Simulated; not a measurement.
# Cu2Rh: one candidate structure, part 3 of 4

Where does Cu2Rh go from the start given, beta-cristobalite type (Fd-3m, No. 227)?

DFT PBE, scalar-relativistic, plane waves, PAW.

**4. Full relaxation (candidate A)**

The input, input.yaml:

```yaml
crystal:
  lattice:
    - [0.0, 5.3648005562, 5.3648005562]
    - [5.3648005562, 0.0, 5.3648005562]
    - [5.3648005562, 5.3648005562, 0.0]
  atoms:
    - { symbol: Cu, position: [0.125, 0.125, 0.125] }
    - { symbol: Cu, position: [0.625, 0.125, 0.125] }
    - { symbol: Cu, position: [0.125, 0.125, 0.625] }
    - { symbol: Cu, position: [0.125, 0.625, 0.125] }
    - { symbol: Rh, position: [0.0, 0.0, 0.0] }
    - { symbol: Rh, position: [0.25, 0.25, 0.25] }
basis:
  ecutwfc: 420
kpoints:
  mp_grid: { grid: [6, 6, 6] }
hamiltonian:
  xc: pbe
scf:
  occupations: { method: gaussian, width: 0.1 }
output:
  forces: true
  stress: true
  eigenvalues: true
relax:
  adjacent_minimum: "off"
  f_tol: 0.01
  max_steps: 80
  cell: { stress_tol: 0.05 }
```

Command:

```
$ dft run input.yaml --threads 1 --pin off --max-ram 2560MiB --backend cpu --events-out ev --progress --plain --runs-dir out
```

Log:

```text
Warning: RAYON_NUM_THREADS=1 ignored (pool sized by the plan → 1); use --threads N
Engine: dft, x86_64-unknown-linux-gnu
Pseudopotentials: kind: paw
Pseudopotential: Cu, paw, valence charge 19, recommended cutoff 420 eV (normal), Cu.paw
Pseudopotential: Rh, paw, valence charge 17, recommended cutoff 420 eV (normal), Rh.paw
Functional definition: PBE
  parameter kappa = 0.804
  parameter beta = 0.06672455060314922
  exchange = pbe_x(kappa = kappa, mu = beta*pi^2/3)
  correlation = pbe_c(beta = beta)
Crystal: 6 atoms, lattice volume = 308.810 Å³
Basis set: ecut = 420 eV, 5985 PW (Γ), exchange–correlation on 108×108×108 points (8 copies of the dense FFT grid, shifted against one another)
Bands: 66, of which v1, the nominal top of the filled ones, is band 55 counted from 1 (54 counted from 0)
Symmetry: 48 space group operations
Space group: Fd-3m (ITA 227), of the structure as read, at distance tolerance 6.8e-5 Å
k-points: 16 of 216
Non-local potential: Cu, projectors of the file, l = 0: 3, l = 1: 2, l = 2: 3, l = 3: 1
Non-local potential: Rh, projectors of the file, l = 0: 3, l = 1: 2, l = 2: 2, l = 3: 1
PAW form: soft (Blöchl's): semilocal exchange-correlation on the pseudo side does not see the compensation charge
PAW one-centre angular grid: Cu, 590 points (default); XC on 64 Gauss nodes
PAW one-centre angular grid: Rh, 590 points (default); XC on 64 Gauss nodes
Initial density: superposition of atomic densities (neutral atoms: chi_scale 0, normalization atom), corrected by the library's trained network
Initial wavefunctions: pseudopotential atomic-orbital guess
Functional: x = pbe(κ = 0.804, μ = 0.2195149727645171), c = pbe(β = 0.06672455060314922)
SCF iter   1: F=—  HF=-39295.715642 eV  |F-HF|=—  |Δ(HF+E_count)|=         —  Δρ=5.81e-3  dr2=2.91e-2  ethr=1.77e-3  ⟨swp⟩=6.2  Hψ=3957  notcnv=0  defer=3
preconditioner: auto → LDOS  [metal: Δε(μ)=0.054 eV  Ē_g=5.262 eV  σ=0.100 eV  W_gap=0.28  n_scr=58 (ndim 8)  ℏωp=16.6 eV  f_vac=0.557  D(μ)=10.36/eV (n_scr^D=64)  β→1.0]
SCF iter   2: F=—  HF=-39295.728259 eV  |F-HF|=—  |Δ(HF+E_count)|=   1.26e-2  Δρ=1.25e-3  dr2=3.33e-3  ethr=2.64e-5  ⟨swp⟩=2.0  Hψ=1910  notcnv=0  defer=68
SCF iter   3: F=—  HF=-39295.728479 eV  |F-HF|=—  |Δ(HF+E_count)|=   2.20e-4  Δρ=1.27e-3  dr2=6.59e-3  ethr=3.03e-6  ⟨swp⟩=2.1  Hψ=1496  notcnv=0  defer=68
SCF iter   4: F=—  HF=-39295.728076 eV  |F-HF|=—  |Δ(HF+E_count)|=   4.03e-4  Δρ=9.86e-4  dr2=3.74e-3  ethr=3.03e-6  ⟨swp⟩=1.0  Hψ=985  notcnv=0  defer=68
SCF iter   5: F=—  HF=-39295.728141 eV  |F-HF|=—  |Δ(HF+E_count)|=   6.54e-5  Δρ=6.55e-4  dr2=1.38e-3  ethr=3.03e-6  ⟨swp⟩=2.0  Hψ=1356  notcnv=0  defer=68
SCF iter   6: F=—  HF=-39295.727941 eV  |F-HF|=—  |Δ(HF+E_count)|=   2.00e-4  Δρ=3.81e-4  dr2=2.97e-4  ethr=1.25e-6  ⟨swp⟩=2.0  Hψ=1462  notcnv=0  defer=68
SCF iter   7: F=—  HF=-39295.727918 eV  |F-HF|=—  |Δ(HF+E_count)|=   2.31e-5  Δρ=3.86e-5  dr2=3.20e-6  ethr=2.70e-7  ⟨swp⟩=2.0  Hψ=1441  notcnv=0  defer=68
SCF iter   8: F=—  HF=-39295.727831 eV  |F-HF|=—  |Δ(HF+E_count)|=   8.67e-5  Δρ=8.80e-6  dr2=2.09e-7  ethr=2.91e-9  ⟨swp⟩=2.1  Hψ=1493  notcnv=0  defer=68
SCF iter   9: F=-39295.727832 eV  HF=-39295.727832 eV  |F-HF|=4.93e-9  |Δ(HF+E_count)|=   1.11e-7  Δρ=9.27e-7  dr2=1.50e-9  ethr=9.09e-11  ⟨swp⟩=10.7  Hψ=4523  notcnv=0
SCF 1 converged in 9 iterations: F = -39295.727832 eV  dr2 = 1.50e-9
relax step   1: F+E_penalty+E_count = -39295.72783154 eV  Δ(F+E_penalty+E_count) = +0.000e0 eV  max|allowed force component| = 1.927e-17 eV/Å  Δτ_max = 0.0000 Å  P = +0.097 GPa  Ω = 308.810 Å³  (9 SCF iters, dr2 threshold 1.00e-7 eV, accepted)
Crystal: 6 atoms, lattice volume = 309.588 Å³
Initial density: handed on by an earlier stage of this run
Initial wavefunctions: those handed on with the density
iter 1 solved again at ethr=1.72e-7 eV; its pass at ethr=3.10e-3 eV (dr2=1.89e-4 eV) is discarded
SCF iter   1: F=—  HF=-39295.728198 eV  |F-HF|=—  |Δ(HF+E_count)|=         —  Δρ=3.69e-4  dr2=2.75e-4  ethr=1.72e-7  ⟨swp⟩=2.0  Hψ=4030  notcnv=0
preconditioner: auto → LDOS  [metal: Δε(μ)=0.055 eV  Ē_g=5.223 eV  σ=0.100 eV  W_gap=0.29  n_scr=58 (ndim 8)  ℏωp=16.6 eV  f_vac=0.556  D(μ)=10.58/eV (n_scr^D=64)  β→1.0]
SCF iter   2: F=—  HF=-39295.728235 eV  |F-HF|=—  |Δ(HF+E_count)|=   3.64e-5  Δρ=4.21e-4  dr2=4.69e-4  ethr=1.72e-7  ⟨swp⟩=2.0  Hψ=1844  notcnv=0
SCF iter   3: F=—  HF=-39295.728173 eV  |F-HF|=—  |Δ(HF+E_count)|=   6.20e-5  Δρ=1.40e-4  dr2=9.04e-5  ethr=1.72e-7  ⟨swp⟩=2.0  Hψ=1514  notcnv=0
SCF iter   4: F=—  HF=-39295.728167 eV  |F-HF|=—  |Δ(HF+E_count)|=   5.74e-6  Δρ=7.21e-5  dr2=1.36e-5  ethr=8.22e-8  ⟨swp⟩=2.3  Hψ=1490  notcnv=0
SCF iter   5: F=—  HF=-39295.728048 eV  |F-HF|=—  |Δ(HF+E_count)|=   1.19e-4  Δρ=5.86e-5  dr2=8.88e-6  ethr=1.24e-8  ⟨swp⟩=2.0  Hψ=1470  notcnv=0
SCF iter   6: F=—  HF=-39295.728047 eV  |F-HF|=—  |Δ(HF+E_count)|=   1.12e-6  Δρ=1.39e-5  dr2=4.74e-7  ethr=8.07e-9  ⟨swp⟩=1.4  Hψ=1248  notcnv=0
SCF iter   7: F=-39295.728047 eV  HF=-39295.728047 eV  |F-HF|=1.46e-9  |Δ(HF+E_count)|=   1.83e-8  Δρ=8.09e-7  dr2=8.31e-10  ethr=2.12e-11  ⟨swp⟩=4.1  Hψ=4429  notcnv=0
SCF 2 converged in 7 iterations: F = -39295.728047 eV  dr2 = 8.31e-10
relax step   2: F+E_penalty+E_count = -39295.72804699 eV  Δ(F+E_penalty+E_count) = -2.154e-4 eV  max|allowed force component| = 4.626e-17 eV/Å  Δτ_max = 0.0000 Å  P = +0.042 GPa  Ω = 309.588 Å³  energy of the carried Pulay correction = -1.197e-4 eV  (7 SCF iters, dr2 threshold 2.33e-8 eV, accepted)
Initial wavefunctions: pseudopotential atomic-orbital guess (no wavefunctions were taken with the density)
iter 1 solved again at ethr=1.43e-6 eV; its pass at ethr=3.10e-3 eV (dr2=1.58e-3 eV) is discarded
SCF iter   1: F=—  HF=-39295.727767 eV  |F-HF|=—  |Δ(HF+E_count)|=         —  Δρ=4.14e-5  dr2=6.32e-7  ethr=1.43e-6  ⟨swp⟩=3.0  Hψ=6454  notcnv=0
eigensolver tolerance schedule: the retry pair's looser diagonalisation over-reported the residual by 2493.29 of it (diagonalisation noise at an unbounded share of the residual, at the tolerance the schedule requests for it); recorded, not acted on — ethr = c·dr2/N_el stays at c = 1.0e-1
preconditioner: auto → LDOS  [metal: Δε(μ)=0.055 eV  Ē_g=5.214 eV  σ=0.100 eV  W_gap=0.29  n_scr=58 (ndim 8)  ℏωp=16.6 eV  f_vac=0.556  D(μ)=10.56/eV (n_scr^D=64)  β→1.0]
SCF iter   2: F=—  HF=-39295.728167 eV  |F-HF|=—  |Δ(HF+E_count)|=   4.00e-4  Δρ=2.86e-5  dr2=2.43e-6  ethr=5.74e-10  ⟨swp⟩=4.4  Hψ=2913  notcnv=0
SCF iter   3: F=—  HF=-39295.728166 eV  |F-HF|=—  |Δ(HF+E_count)|=   1.29e-6  Δρ=4.92e-6  dr2=1.43e-7  ethr=5.74e-10  ⟨swp⟩=2.0  Hψ=1553  notcnv=0
SCF iter   4: F=—  HF=-39295.728160 eV  |F-HF|=—  |Δ(HF+E_count)|=   5.34e-6  Δρ=7.88e-6  dr2=1.64e-7  ethr=1.30e-10  ⟨swp⟩=3.3  Hψ=2051  notcnv=0
SCF iter   5: F=—  HF=-39295.728165 eV  |F-HF|=—  |Δ(HF+E_count)|=   4.39e-6  Δρ=1.66e-6  dr2=5.80e-9  ethr=1.30e-10  ⟨swp⟩=2.7  Hψ=1596  notcnv=0
SCF iter   6: F=—  HF=-39295.728165 eV  |F-HF|=—  |Δ(HF+E_count)|=   5.03e-7  Δρ=1.27e-6  dr2=4.35e-9  ethr=5.27e-12  ⟨swp⟩=2.0  Hψ=1554  notcnv=0
SCF iter   7: F=—  HF=-39295.728165 eV  |F-HF|=—  |Δ(HF+E_count)|=   1.32e-8  Δρ=9.07e-7  dr2=1.90e-9  ethr=3.95e-12  ⟨swp⟩=1.9  Hψ=1179  notcnv=0
SCF iter   8: F=—  HF=-39295.728165 eV  |F-HF|=—  |Δ(HF+E_count)|=   1.70e-8  Δρ=2.69e-7  dr2=1.75e-10  ethr=1.73e-12  ⟨swp⟩=2.0  Hψ=1470  notcnv=0
SCF iter   9: F=-39295.728165 eV  HF=-39295.728165 eV  |F-HF|=2.18e-11  |Δ(HF+E_count)|=  1.46e-10  Δρ=4.93e-8  dr2=1.13e-11  ethr=1.00e-12  ⟨swp⟩=4.9  Hψ=3613  notcnv=0
the search or the solves at the SCF's close seem to have found levels that the self-consistency loop had missed (the run counts 1). By its estimate they hold under 1e-12 electrons; where the run keeps them, the occupations were computed again with them
SCF 3 converged in 9 iterations: F = -39295.728165 eV  dr2 = 1.13e-11
relax step   3: F+E_penalty+E_count = -39295.72816537 eV  Δ(F+E_penalty+E_count) = -1.184e-4 eV  max|allowed force component| = 3.547e-17 eV/Å  Δτ_max = 0.0000 Å  P = +0.041 GPa  Ω = 309.588 Å³  stress off target by 4.12e-2 GPa  SCF on the basis re-selected at this cell (its energy is not comparable with the rows above)  (9 SCF iters)
basis re-selected at this cell: Δ(F+E_penalty+E_count) = -1.184e-4 eV, ΔP = -0.000 GPa vs the last step (what re-selecting the basis moved, of the pressure what is left beyond the Pulay correction that the steps carried, after the strain that the cell walked since its last selection, with what the two solves' SCF thresholds leave and, on support functions, any second-order correction that the steps lacked; it is no measure of the basis error at this ecutwfc). This SCF's stress stands 4.12e-2 GPa from its target on what of the cell is left free (relax.cell.stress_tol is 5.00e-2 GPa) and its largest allowed force component is 3.55e-17 eV/Å (relax.f_tol is 1.00e-2 eV/Å): within both
SCF converged after 9 iterations
Free energy (F): -39295.728165 eV
Harris-Foulkes:  -39295.728165 eV  (|F-HF|=2.18e-11)
Internal energy: -39295.675354 eV  (E = F + TS)
E sigma→0 (E₀):  -39295.701760 eV
Entropy (-TS):   -0.052811 eV (-8.802 meV/atom)
Fermi energy:    0.389695 eV
--- Per-component energies (eV) ---
  E_band       = -3450.085165
  E_kinetic    = 2340.132753
  E_local      = -40451.852062  (includes V_loc(G=0)·N_el)
  E_nonlocal   = 2286.807256
  E_hartree    = 17871.146013
  E_xc         = -787.282349
  E_vxc        = -998.475700  (∫ρ·V_xc dr)
  E_paw        = -13836.382962  (= ΣΔE_a)
  E_vpaw       = -2368.993034  (= ΣTr[D̂ρ^β])
  E_aug_tail   = 0.002791  (compensation charges beyond the density's cutoff)
  E_ewald      = -6718.246793
  E_smearing   = -0.052811  (= −TS)
  E_closure    = 0.000000  (closes the sum)
  Σ components = -39295.728165   (vs F -39295.728165, Δ=0.00e0)
--- Forces (eV/Å), atoms counted from 1 ---
  atom   1  Cu     0.00000000    -0.00000000    -0.00000000
  atom   2  Cu    -0.00000000    -0.00000000     0.00000000
  atom   3  Cu    -0.00000000     0.00000000     0.00000000
  atom   4  Cu    -0.00000000     0.00000000     0.00000000
  atom   5  Rh     0.00000000     0.00000000     0.00000000
  atom   6  Rh    -0.00000000    -0.00000000    -0.00000000
  max |Σ_I F_I| component: 1.16e-17 eV/Å
--- Stress (GPa, compression-positive) ---
        0.041235       0.000000       0.000000
        0.000000       0.041235       0.000000
       -0.000000       0.000000       0.041235
  P = ⅓ Tr σ = 0.0412 GPa (0.412 kbar)
--- Band table (eV; the first three rows and the last of 16) ---
  k-point 0: bands = ["-111.0655", "-111.0655", "-111.0655", "-111.0655", "-76.8886", "-76.8869", "-68.7072", "-68.7072", "-68.7072", "-68.7040", "-68.3161", "-68.3161", "-68.3161", "-68.3161", "-68.3161", "-68.3160", "-68.3160", "-68.3160", "-44.8253", "-44.8253", "-44.8253", "-44.8199", "-44.8199", "-44.8199", "-3.1411", "-2.8373", "-2.8373", "-2.8373", "-2.3660", "-2.3660", "-1.5369", "-1.5369", "-1.5369", "-1.1787", "-1.1787", "-1.1787", "-1.1734", "-0.9765", "-0.9765", "-0.9765", "-0.9194", "-0.9194", "-0.9175", "-0.9175", "-0.9175", "-0.8934", "-0.8934", "-0.8554", "-0.8554", "-0.8554", "-0.0675", "-0.0675", "-0.0675", "0.3190", "0.7515", "0.7515", "2.3898", "2.3898", "2.3898", "3.1634", "3.1634", "3.1634", "5.7776", "5.7776", "5.8028", "7.6520"]
  k-point 1: bands = ["-111.0655", "-111.0655", "-111.0655", "-111.0655", "-76.8885", "-76.8870", "-68.7072", "-68.7072", "-68.7070", "-68.7041", "-68.3161", "-68.3161", "-68.3161", "-68.3161", "-68.3161", "-68.3160", "-68.3160", "-68.3160", "-44.8253", "-44.8253", "-44.8250", "-44.8202", "-44.8199", "-44.8199", "-3.1033", "-2.8289", "-2.8289", "-2.8233", "-2.3417", "-2.3417", "-1.6389", "-1.6098", "-1.6098", "-1.3143", "-1.3143", "-1.2081", "-1.1787", "-1.0298", "-1.0298", "-0.9931", "-0.9362", "-0.9362", "-0.8854", "-0.8854", "-0.8555", "-0.8001", "-0.8001", "-0.7107", "-0.6660", "-0.6660", "-0.2421", "-0.0736", "-0.0736", "0.2930", "0.6939", "0.6939", "2.1846", "2.2269", "2.2269", "3.3849", "3.3849", "3.5985", "5.7395", "5.7395", "6.0582", "7.3392"]
  k-point 2: bands = ["-111.0655", "-111.0655", "-111.0655", "-111.0655", "-76.8883", "-76.8872", "-68.7072", "-68.7072", "-68.7066", "-68.7045", "-68.3161", "-68.3161", "-68.3161", "-68.3161", "-68.3161", "-68.3160", "-68.3160", "-68.3160", "-44.8252", "-44.8252", "-44.8243", "-44.8209", "-44.8199", "-44.8199", "-3.0222", "-2.8121", "-2.8121", "-2.7884", "-2.2730", "-2.2730", "-1.8227", "-1.7987", "-1.7987", "-1.3794", "-1.3794", "-1.1788", "-1.1564", "-1.0969", "-1.0969", "-0.9939", "-0.9382", "-0.9382", "-0.8844", "-0.8844", "-0.8558", "-0.7278", "-0.7278", "-0.6045", "-0.3734", "-0.3190", "-0.3190", "-0.0863", "-0.0863", "0.1595", "0.5296", "0.5296", "1.9734", "2.0197", "2.0197", "3.7071", "3.7071", "4.4335", "5.8415", "5.8415", "6.4262", "6.9600"]
  k-point 15: bands = ["-111.0655", "-111.0655", "-111.0655", "-111.0655", "-76.8877", "-76.8877", "-68.7072", "-68.7072", "-68.7056", "-68.7056", "-68.3161", "-68.3161", "-68.3161", "-68.3161", "-68.3160", "-68.3160", "-68.3160", "-68.3160", "-44.8252", "-44.8252", "-44.8226", "-44.8226", "-44.8200", "-44.8200", "-2.8585", "-2.8585", "-2.7647", "-2.7647", "-2.1177", "-2.1177", "-2.0426", "-2.0426", "-1.7432", "-1.7432", "-1.4738", "-1.4738", "-1.0296", "-1.0296", "-0.9651", "-0.9651", "-0.9387", "-0.9387", "-0.9025", "-0.9025", "-0.8772", "-0.8772", "-0.4036", "-0.4036", "-0.1930", "-0.1930", "-0.1299", "-0.1299", "0.1088", "0.1088", "0.2191", "0.2191", "1.3836", "1.3836", "3.2554", "3.2554", "4.6796", "4.6796", "5.9207", "5.9207", "6.5288", "6.5288"]
--- Relaxed structure (2 steps of the walk, 2 accepted, 1 SCFs on fresh bases) ---
  F+E_penalty+E_count = -39295.72816537 eV   max|allowed force component| = 3.547e-17 eV/Å   (the final SCF, on the basis selected at the relaxed cell)
  cell:  # Å, volume = 309.5884 Å³
    - [-3.184607520559743e-36, 5.369307135267613, 5.369307135267613]
    - [5.369307135267613, -2.3088404524058138e-35, 5.369307135267613]
    - [5.369307135267613, 5.369307135267613, -7.96151880139935e-37]
  atoms:
    - { symbol: Cu, position: [0.125, 0.125, 0.125] }
    - { symbol: Cu, position: [0.6250000000000001, 0.125, 0.12499999999999994] }
    - { symbol: Cu, position: [0.125, 0.125, 0.6250000000000001] }
    - { symbol: Cu, position: [0.125, 0.6250000000000001, 0.12499999999999994] }
    - { symbol: Rh, position: [-1.5207374721902392e-35, 3.6148677617636823e-35, -3.801843680475594e-36] }
    - { symbol: Rh, position: [0.25, 0.25, 0.25] }
```

It took 97 s on 1 thread of Intel Xeon Platinum 8259CL at 2.50GHz (Skylake/Cascade Lake), shared host; peak memory 0.74 GiB.

The steps of the relaxation:

```csv
step,energy from step 1 (eV/cell),largest force component (eV/Å),pressure (GPa),volume (Å³)
1,0.0000,0.0000,0.10,308.81
2,-0.0002,0.0000,0.04,309.59
3,-0.0003,0.0000,0.04,309.59
```

Step 1 is the start. Step 3 repeats the geometry before it on a plane-wave basis chosen anew for that cell, so its energy need not be comparable with the rows above.

Lengths and angles in the start's conventional setting:

|  | before | after | change |
| --- | --- | --- | --- |
| a (Å) | 10.730 | 10.739 | +0.1 % |
| b (Å) | 10.730 | 10.739 | +0.1 % |
| c (Å) | 10.730 | 10.739 | +0.1 % |
| volume (Å³/atom) | 51.47 | 51.60 | +0.3 % |
| shortest distance (Å) | 2.323 | 2.325 | +0.1 % |
| space group (0.01 Å) | Fd-3m | Fd-3m | same |

Forces and stress were held to the start's 48 operations: a distortion of lower symmetry was not tested.

**5. Stability test: the unmoved cell on a coarse mesh (candidate A)**

The input, input.yaml:

```yaml
crystal:
  lattice:
    - [0.0, 5.3693071353, 5.3693071353]
    - [5.3693071353, 0.0, 5.3693071353]
    - [5.3693071353, 5.3693071353, 0.0]
  atoms:
    - { symbol: Cu, position: [0.125, 0.125, 0.125] }
    - { symbol: Cu, position: [0.625, 0.125, 0.125] }
    - { symbol: Cu, position: [0.125, 0.125, 0.625] }
    - { symbol: Cu, position: [0.125, 0.625, 0.125] }
    - { symbol: Rh, position: [1.0, 0.0, 0.0] }
    - { symbol: Rh, position: [0.25, 0.25, 0.25] }
basis:
  ecutwfc: 420
kpoints:
  mp_grid: { grid: [4, 4, 4] }
hamiltonian:
  xc: pbe
scf:
  occupations: { method: gaussian, width: 0.1 }
output:
  forces: true
  stress: true
  eigenvalues: true
```

Command:

```
$ dft run input.yaml --threads 1 --pin off --max-ram 2560MiB --backend cpu --events-out ev --progress --plain --runs-dir out
```

Log, cut to the lines that bear on the results:

```text
Warning: RAYON_NUM_THREADS=1 ignored (pool sized by the plan → 1); use --threads N
[...]
[... 4 set-up lines as earlier in the session ...]
[...]
Crystal: 6 atoms, lattice volume = 309.588 Å³
[...]
  atom   3  Cu     0.00000000    -0.00000000    -0.00000000
  atom   4  Cu     0.00000000    -0.00000000     0.00000000
  atom   5  Rh    -0.00000000     0.00000000     0.00000000
  atom   6  Rh    -0.00000000     0.00000000     0.00000000
[...]
--- Stress (GPa, compression-positive) ---
        0.056817       0.000000      -0.000000
       -0.000000       0.056817      -0.000000
        0.000000      -0.000000       0.056817
  P = ⅓ Tr σ = 0.0568 GPa (0.568 kbar)
--- Band table (eV; the first three rows and the last of 8) ---
[...]
```

Run time: 20 s. Hardware: 1 thread of Intel Xeon Platinum 8259CL at 2.50GHz (Skylake/Cascade Lake), shared host; peak memory 0.64 GiB.

[end of part 3 of 4]
